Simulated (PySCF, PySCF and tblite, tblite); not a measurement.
# C₆H₁₁N: a scan of pyramidal angle, part 4 of 4

PySCF and tblite. Atoms count from 0.

## Step 17: Couplings, coordinate held at 23.7: B3LYP/pcJ-1+6-31G*

The job: settings as JSON, then the geometry in Å.

```
{"job": {"kind": "j", "xc": "B3LYP", "basis": {"default": "6-31G*", "H": "pcJ-1", "N": "pcJ-1"}, "nuclei": ["H", "N"], "every": 2, "pop": false}, "charge": 0, "multiplicity": 1}
C     -0.515339    -1.601068     0.017214
C      0.801641    -1.477184    -0.025667
C      1.499107    -0.242306    -0.512405
C      1.156585     1.000655     0.321441
N     -0.145381     1.521114    -0.010249
C     -1.303439     0.769032     0.401197
C     -1.460690    -0.520993    -0.416497
H     -0.959965    -2.515806     0.385061
H      1.431580    -2.290689     0.307611
H      1.207324    -0.037047    -1.545830
H      2.578567    -0.394703    -0.484188
H      1.243106     0.743980     1.394694
H      1.889256     1.781115     0.100937
H     -0.235202     2.517687     0.106544
H     -2.181212     1.398030     0.232753
H     -1.271364     0.507643     1.476322
H     -1.279796    -0.270934    -1.465392
H     -2.488570    -0.872033    -0.319601
```

Standard output:

```text
coarse grid: 14400 points
cycle   1  E = -289.9667336936  dE =  8.391e-01  |g| = 4.992e-01  |ddm| = 3.520e+00
cycle   2  E = -289.9333752621  dE =  3.336e-02  |g| = 6.356e-01  |ddm| = 1.146e+00
cycle   3  E = -290.0333432405  dE = -9.997e-02  |g| = 6.407e-02  |ddm| = 6.814e-01
cycle   4  E = -290.0340386160  dE = -6.954e-04  |g| = 2.785e-02  |ddm| = 8.123e-02
cycle   5  E = -290.0341996143  dE = -1.610e-04  |g| = 8.348e-03  |ddm| = 3.067e-02
cycle   6  E = -290.0342140340  dE = -1.442e-05  |g| = 1.127e-03  |ddm| = 8.297e-03
cycle   7  E = -290.0342143142  dE = -2.802e-07  |g| = 4.327e-04  |ddm| = 1.413e-03
final grid: 137336 points
cycle   8  E = -289.9945831909  dE = -6.154e-05  |g| = 7.169e-03  |ddm| = 3.487e-02
cycle   9  E = -289.9945762133  dE =  6.978e-06  |g| = 8.943e-03  |ddm| = 1.524e-02
cycle  10  E = -289.9945967355  dE = -2.052e-05  |g| = 7.425e-04  |ddm| = 8.906e-03
cycle  11  E = -289.9945968373  dE = -1.018e-07  |g| = 2.944e-04  |ddm| = 9.847e-04
cycle  12  E = -289.9945968547  dE = -1.732e-08  |g| = 9.599e-05  |ddm| = 3.162e-04
cycle  13  E = -289.9945968565  dE = -1.851e-09  |g| = 3.224e-05  |ddm| = 1.043e-04
cycle  14  E = -289.9945968568  dE = -2.657e-10  |g| = 5.739e-06  |ddm| = 3.256e-05
converged SCF energy = -289.9945968568

Indirect spin-spin couplings (Hz)
  i      j    bonds     total        FC       PSO       DSO        SD
  4 N    9 H    3     -2.768    -2.790     0.121    -0.099    -0.000
  4 N   10 H    3     -7.328    -7.457    -0.018     0.157    -0.010
  4 N   11 H    2      0.825     0.877    -0.123     0.057     0.015
  4 N   12 H    2     -0.337    -0.296    -0.086     0.031     0.015
  4 N   13 H    1    -83.696   -79.933    -3.017    -0.414    -0.332
  4 N   14 H    2     -0.331    -0.290    -0.086     0.030     0.015
  4 N   15 H    2      0.825     0.877    -0.123     0.057     0.015
  4 N   16 H    3     -2.772    -2.794     0.121    -0.099    -0.000
  4 N   17 H    3     -7.342    -7.471    -0.018     0.157    -0.010
  7 H    8 H    3     11.438    11.863    -0.037    -0.388         -
  7 H    9 H    4     -3.831    -3.194     0.967    -1.604         -
  7 H   10 H    4      0.370     0.944     1.122    -1.696         -
  7 H   11 H    5      0.178     0.469     0.462    -0.752         -
  7 H   12 H    5     -0.562    -0.050     1.105    -1.617         -
  7 H   13 H    5     -0.453    -0.093     1.438    -1.798         -
  7 H   15 H    4     -0.415    -0.331     0.128    -0.212         -
  7 H   16 H    3      4.670     5.360     1.362    -2.053         -
  7 H   17 H    3     10.065     9.870    -0.097     0.292         -
  8 H    9 H    3      4.665     5.356     1.363    -2.053         -
  8 H   10 H    3     10.059     9.865    -0.096     0.291         -
  8 H   11 H    4     -0.415    -0.331     0.128    -0.212         -
  8 H   13 H    5     -0.453    -0.093     1.438    -1.798         -
  8 H   14 H    5     -0.561    -0.049     1.105    -1.617         -
  8 H   15 H    5      0.178     0.469     0.462    -0.752         -
  8 H   16 H    4     -3.831    -3.194     0.967    -1.604         -
  8 H   17 H    4      0.367     0.941     1.122    -1.696         -
  9 H   10 H    2    -14.409   -14.076     1.728    -2.062         -
  9 H   11 H    3     10.195    11.016     1.780    -2.602         -
  9 H   12 H    3      1.611     1.759     0.372    -0.520         -
  9 H   13 H    4     -0.315    -0.267     1.328    -1.376         -
  9 H   15 H    5     -0.477    -0.133     0.928    -1.272         -
  9 H   16 H    5      2.562     1.913    -1.747     2.397         -
 10 H   11 H    3      0.542     0.704     0.406    -0.568         -
 10 H   12 H    3      6.783     6.691    -0.173     0.265         -
 10 H   13 H    4      1.292     1.637     1.523    -1.868         -
 10 H   14 H    5     -0.419     0.031     1.211    -1.661         -
 10 H   15 H    5     -0.406    -0.038     0.853    -1.222         -
 10 H   17 H    5     -0.518     0.005     1.132    -1.654         -
 11 H   12 H    2    -12.473   -12.032     1.483    -1.924         -
 11 H   13 H    3     -0.873    -0.628     1.453    -1.698         -
 11 H   14 H    4     -0.804    -0.411     1.109    -1.502         -
 11 H   15 H    4      0.872     0.428    -1.242     1.686         -
 11 H   16 H    5     -0.477    -0.133     0.929    -1.273         -
 11 H   17 H    5     -0.406    -0.037     0.853    -1.222         -
 12 H   13 H    3      7.687     7.567    -0.094     0.214         -
 12 H   14 H    4      0.321     0.632     1.441    -1.752         -
 12 H   15 H    4     -0.804    -0.411     1.109    -1.502         -
 12 H   17 H    5     -0.419     0.032     1.211    -1.661         -
 13 H   14 H    3      7.687     7.566    -0.093     0.213         -
 13 H   15 H    3     -0.873    -0.628     1.453    -1.698         -
 13 H   16 H    4     -0.313    -0.265     1.328    -1.376         -
 13 H   17 H    4      1.297     1.642     1.524    -1.869         -
 14 H   15 H    2    -12.470   -12.029     1.483    -1.924         -
 14 H   16 H    3      1.612     1.760     0.371    -0.519         -
 14 H   17 H    3      6.780     6.689    -0.172     0.264         -
 15 H   16 H    3     10.201    11.023     1.780    -2.602         -
 15 H   17 H    3      0.543     0.705     0.406    -0.568         -
 16 H   17 H    2    -14.414   -14.081     1.728    -2.061         -
```

It took 58 s on 1 thread of Intel Xeon Platinum 8488C, shared host; peak memory 1.1 GiB.

In short: HOMO -5.65 eV, LUMO 0.64 eV; dipole 0.81 D.

## Step 18: Couplings, coordinate held at -23.8: B3LYP/pcJ-1+6-31G*

The job: settings as JSON, then the geometry in Å.

```
{"job": {"kind": "j", "xc": "B3LYP", "basis": {"default": "6-31G*", "H": "pcJ-1", "N": "pcJ-1"}, "nuclei": ["H", "N"], "every": 2, "pop": false}, "charge": 0, "multiplicity": 1}
C     -0.518794    -1.567286    -0.042527
C      0.799069    -1.443604    -0.084526
C      1.535976    -0.191831    -0.466408
C      1.156433     1.012187     0.420129
N     -0.141905     1.571656     0.160096
C     -1.295832     0.782843     0.495702
C     -1.498268    -0.477044    -0.371196
H     -0.948356    -2.515632     0.250701
H      1.415394    -2.293562     0.175362
H      1.308719     0.063497    -1.507361
H      2.610737    -0.362461    -0.391408
H      1.179267     0.703544     1.469842
H      1.893808     1.808041     0.278817
H     -0.214633     2.062691    -0.719300
H     -2.175081     1.427273     0.402048
H     -1.197890     0.483055     1.543784
H     -1.387840    -0.191278    -1.423225
H     -2.515609    -0.844222    -0.229653
```

Standard output:

```text
coarse grid: 14400 points
cycle   1  E = -289.9675465093  dE =  8.289e-01  |g| = 4.946e-01  |ddm| = 3.521e+00
cycle   2  E = -289.9435964099  dE =  2.395e-02  |g| = 6.005e-01  |ddm| = 1.149e+00
cycle   3  E = -290.0335401059  dE = -8.994e-02  |g| = 6.652e-02  |ddm| = 6.590e-01
cycle   4  E = -290.0343244887  dE = -7.844e-04  |g| = 2.464e-02  |ddm| = 8.243e-02
cycle   5  E = -290.0344409580  dE = -1.165e-04  |g| = 9.829e-03  |ddm| = 3.032e-02
cycle   6  E = -290.0344614989  dE = -2.054e-05  |g| = 9.564e-04  |ddm| = 9.869e-03
cycle   7  E = -290.0344617002  dE = -2.013e-07  |g| = 3.820e-04  |ddm| = 1.276e-03
final grid: 137336 points
cycle   8  E = -289.9950974874  dE = -5.679e-05  |g| = 7.061e-03  |ddm| = 3.089e-02
cycle   9  E = -289.9950914591  dE =  6.028e-06  |g| = 8.624e-03  |ddm| = 1.518e-02
cycle  10  E = -289.9951106659  dE = -1.921e-05  |g| = 6.579e-04  |ddm| = 8.649e-03
cycle  11  E = -289.9951107436  dE = -7.770e-08  |g| = 2.898e-04  |ddm| = 8.991e-04
cycle  12  E = -289.9951107609  dE = -1.723e-08  |g| = 1.111e-04  |ddm| = 3.340e-04
cycle  13  E = -289.9951107637  dE = -2.809e-09  |g| = 3.324e-05  |ddm| = 1.193e-04
cycle  14  E = -289.9951107639  dE = -2.734e-10  |g| = 4.194e-06  |ddm| = 3.328e-05
converged SCF energy = -289.9951107639

Indirect spin-spin couplings (Hz)
  i      j    bonds     total        FC       PSO       DSO        SD
  4 N    9 H    3     -1.860    -1.853     0.029    -0.048     0.013
  4 N   10 H    3     -2.934    -3.102     0.020     0.165    -0.017
  4 N   11 H    2     -1.561    -1.485    -0.087     0.011    -0.000
  4 N   12 H    2     -2.001    -1.990    -0.057     0.029     0.017
  4 N   13 H    1    -82.590   -78.714    -3.097    -0.434    -0.346
  4 N   14 H    2     -1.983    -1.972    -0.057     0.029     0.017
  4 N   15 H    2     -1.572    -1.497    -0.086     0.011    -0.000
  4 N   16 H    3     -1.852    -1.845     0.028    -0.048     0.012
  4 N   17 H    3     -2.942    -3.111     0.020     0.165    -0.017
  7 H    8 H    3     12.169    12.568    -0.097    -0.301         -
  7 H    9 H    4     -3.972    -3.347     0.955    -1.580         -
  7 H   10 H    4      0.243     0.807     1.096    -1.659         -
  7 H   12 H    5     -0.657    -0.148     1.097    -1.607         -
  7 H   13 H    5     -0.353     0.082     1.197    -1.632         -
  7 H   14 H    4      0.196     0.628     1.024    -1.456         -
  7 H   15 H    4     -0.405    -0.288     0.190    -0.307         -
  7 H   16 H    3      4.158     4.805     1.300    -1.947         -
  7 H   17 H    3     10.107     9.900    -0.124     0.331         -
  8 H    9 H    3      4.164     4.811     1.301    -1.948         -
  8 H   10 H    3     10.107     9.899    -0.124     0.332         -
  8 H   11 H    4     -0.404    -0.287     0.190    -0.306         -
  8 H   12 H    4      0.198     0.630     1.023    -1.455         -
  8 H   13 H    5     -0.353     0.083     1.196    -1.632         -
  8 H   14 H    5     -0.654    -0.144     1.097    -1.607         -
  8 H   16 H    4     -3.973    -3.348     0.954    -1.579         -
  8 H   17 H    4      0.242     0.805     1.096    -1.659         -
  9 H   10 H    2    -14.727   -14.439     1.746    -2.034         -
  9 H   11 H    3     10.893    11.740     1.762    -2.609         -
  9 H   12 H    3      1.704     1.854     0.396    -0.545         -
  9 H   15 H    5     -0.442    -0.083     0.912    -1.270         -
  9 H   16 H    5      2.832     2.341    -1.392     1.882         -
  9 H   17 H    5     -0.190     0.178     0.744    -1.112         -
 10 H   11 H    3      0.767     0.936     0.417    -0.585         -
 10 H   12 H    3      4.812     4.733    -0.110     0.188         -
 10 H   13 H    4     -0.967    -0.584     1.052    -1.434         -
 10 H   14 H    5     -0.258     0.188     1.197    -1.643         -
 10 H   15 H    5     -0.342     0.012     0.804    -1.158         -
 10 H   16 H    5     -0.191     0.177     0.744    -1.112         -
 10 H   17 H    5     -0.737    -0.218     1.101    -1.620         -
 11 H   12 H    2    -14.657   -14.170     1.499    -1.986         -
 11 H   13 H    3     13.029    13.438     3.122    -3.530         -
 11 H   15 H    4      0.226    -0.330    -1.530     2.085         -
 11 H   16 H    5     -0.442    -0.083     0.911    -1.269         -
 11 H   17 H    5     -0.341     0.012     0.802    -1.155         -
 12 H   13 H    3      3.391     3.336     0.349    -0.295         -
 12 H   14 H    4     -0.272     0.037     1.436    -1.746         -
 12 H   17 H    5     -0.258     0.189     1.197    -1.643         -
 13 H   14 H    3      3.408     3.353     0.347    -0.292         -
 13 H   15 H    3     13.026    13.434     3.121    -3.530         -
 13 H   17 H    4     -0.967    -0.584     1.054    -1.437         -
 14 H   15 H    2    -14.647   -14.159     1.499    -1.988         -
 14 H   16 H    3      1.724     1.871     0.392    -0.540         -
 14 H   17 H    3      4.795     4.717    -0.109     0.187         -
 15 H   16 H    3     10.920    11.767     1.762    -2.609         -
 15 H   17 H    3      0.779     0.946     0.413    -0.580         -
 16 H   17 H    2    -14.716   -14.428     1.746    -2.035         -
```

Wall time 61 s (1 thread of Intel Xeon Platinum 8488C, shared host); peak memory 1.1 GiB.

This run: HOMO -5.41 eV, LUMO 0.56 eV; dipole 0.75 D.

## Step 19: The scan in numbers

The job: settings as JSON, then the geometry in Å.

```
{"job": {"smiles": "C1=CCCNCC1", "charge": 0, "mult": 1, "motion": "pyramidal angle", "what": "nitrogen in a ring", "atoms": [4], "drives": [{"terms": [["t", [13, 3, 5, 4], 0.3333333333333333], ["t", [3, 5, 13, 4], 0.3333333333333333], ["t", [5, 13, 3, 4], 0.3333333333333333]], "values": [-1.3, -1, -0.7, -0.35, 0, 0.35, 0.7, 1, 1.3], "scaled": true}], "study": "scan", "seed": 244, "jobs": [{"kind": "nmr", "xc": "PBE0", "basis": "pcSseg-1", "every": 1}, {"kind": "j", "xc": "B3LYP", "basis": {"default": "6-31G*", "H": "pcJ-1", "N": "pcJ-1"}, "nuclei": ["H", "N"], "every": 2}], "xc": "PBE0", "basis": "pcSseg-1", "kind": "scan"}, "charge": 0, "multiplicity": 1}
C     -0.522078    -1.566603    -0.040628
C      0.795403    -1.444433    -0.082045
C      1.517126    -0.184767    -0.464236
C      1.150918     1.013064     0.431891
N     -0.144188     1.612281     0.187918
C     -1.288108     0.785767     0.510781
C     -1.484733    -0.462652    -0.369172
H     -0.959136    -2.512516     0.248124
H      1.415879    -2.292546     0.172820
H      1.275934     0.074549    -1.501802
H      2.593972    -0.349178    -0.405712
H      1.181559     0.705532     1.480957
H      1.895759     1.802252     0.286760
H     -0.203297     1.910314    -0.782022
H     -2.173453     1.423559     0.421060
H     -1.192690     0.481642     1.556915
H     -1.360112    -0.168825    -1.417915
H     -2.507514    -0.821125    -0.245352
```

Standard output:

```text
coordinate    xTB      DFT (kcal/mol)
    39.50    2.684    1.133
    32.30    1.604    0.000
    23.70    2.866    0.971
    12.10    5.251    3.055
    -0.40    5.934    3.625
   -12.60    3.972    2.559
   -23.80    1.140    0.786
   -32.10    0.000    0.258
   -39.10    1.435    1.917
```

Shieldings (ppm) of atoms that vary much, hydrogens weighed ten times:

| coordinate (°) | DFT energy (kcal/mol) | N4 | H13 | C6 | C2 | C3 |
| --- | --- | --- | --- | --- | --- | --- |
| 39.5 | 1.13 | 192.5 | 30.30 | 151.9 | 151.8 | 131.2 |
| 32.3 | 0.00 | 198.6 | 30.29 | 150.7 | 150.6 | 133.7 |
| 23.7 | 0.97 | 208.6 | 30.21 | 149.2 | 149.2 | 135.8 |
| 12.1 | 3.06 | 220.5 | 30.02 | 147.1 | 147.1 | 136.8 |
| -0.4 | 3.62 | 225.1 | 30.11 | 145.3 | 145.3 | 136.2 |
| -12.6 | 2.56 | 217.3 | 30.44 | 145.5 | 145.5 | 136.0 |
| -23.8 | 0.79 | 202.2 | 30.87 | 146.3 | 146.3 | 135.4 |
| -32.1 | 0.26 | 188.6 | 31.21 | 146.8 | 146.8 | 134.9 |
| -39.1 | 1.92 | 178.8 | 31.42 | 146.9 | 146.9 | 133.9 |

Couplings (Hz) that vary most among those listed at every point:

| coordinate (°) | N4–H13 | H11–H13 | H13–H15 | H13–H14 | H12–H13 | N4–H17 |
| --- | --- | --- | --- | --- | --- | --- |
| 39.5 | -60.1 | 1.1 | 1.1 | 5.5 | 5.6 | -6.3 |
| 23.7 | -83.7 | -0.9 | -0.9 | 7.7 | 7.7 | -7.3 |
| -0.4 | -103.7 | 5.1 | 5.1 | 8.0 | 8.0 | -5.8 |
| -23.8 | -82.6 | 13.0 | 13.0 | 3.4 | 3.4 | -2.9 |
| -39.1 | -59.1 | 13.2 | 13.2 | 1.3 | 1.3 | -1.7 |

## Step 20: Results

The summary covers parts 1 to 4.

```
                   quantity                        value
energy range along the scan  DFT 3.62, xTB 5.93 kcal/mol
             range of σ(N4)           178.8 to 225.1 ppm
```

In words: The coupling N4–H13 swings from -103.7 to -59.1 Hz along the coordinate. The DFT energy changes by 3.62 kcal/mol over the points computed, against kT of 0.59 kcal/mol at 298 K.
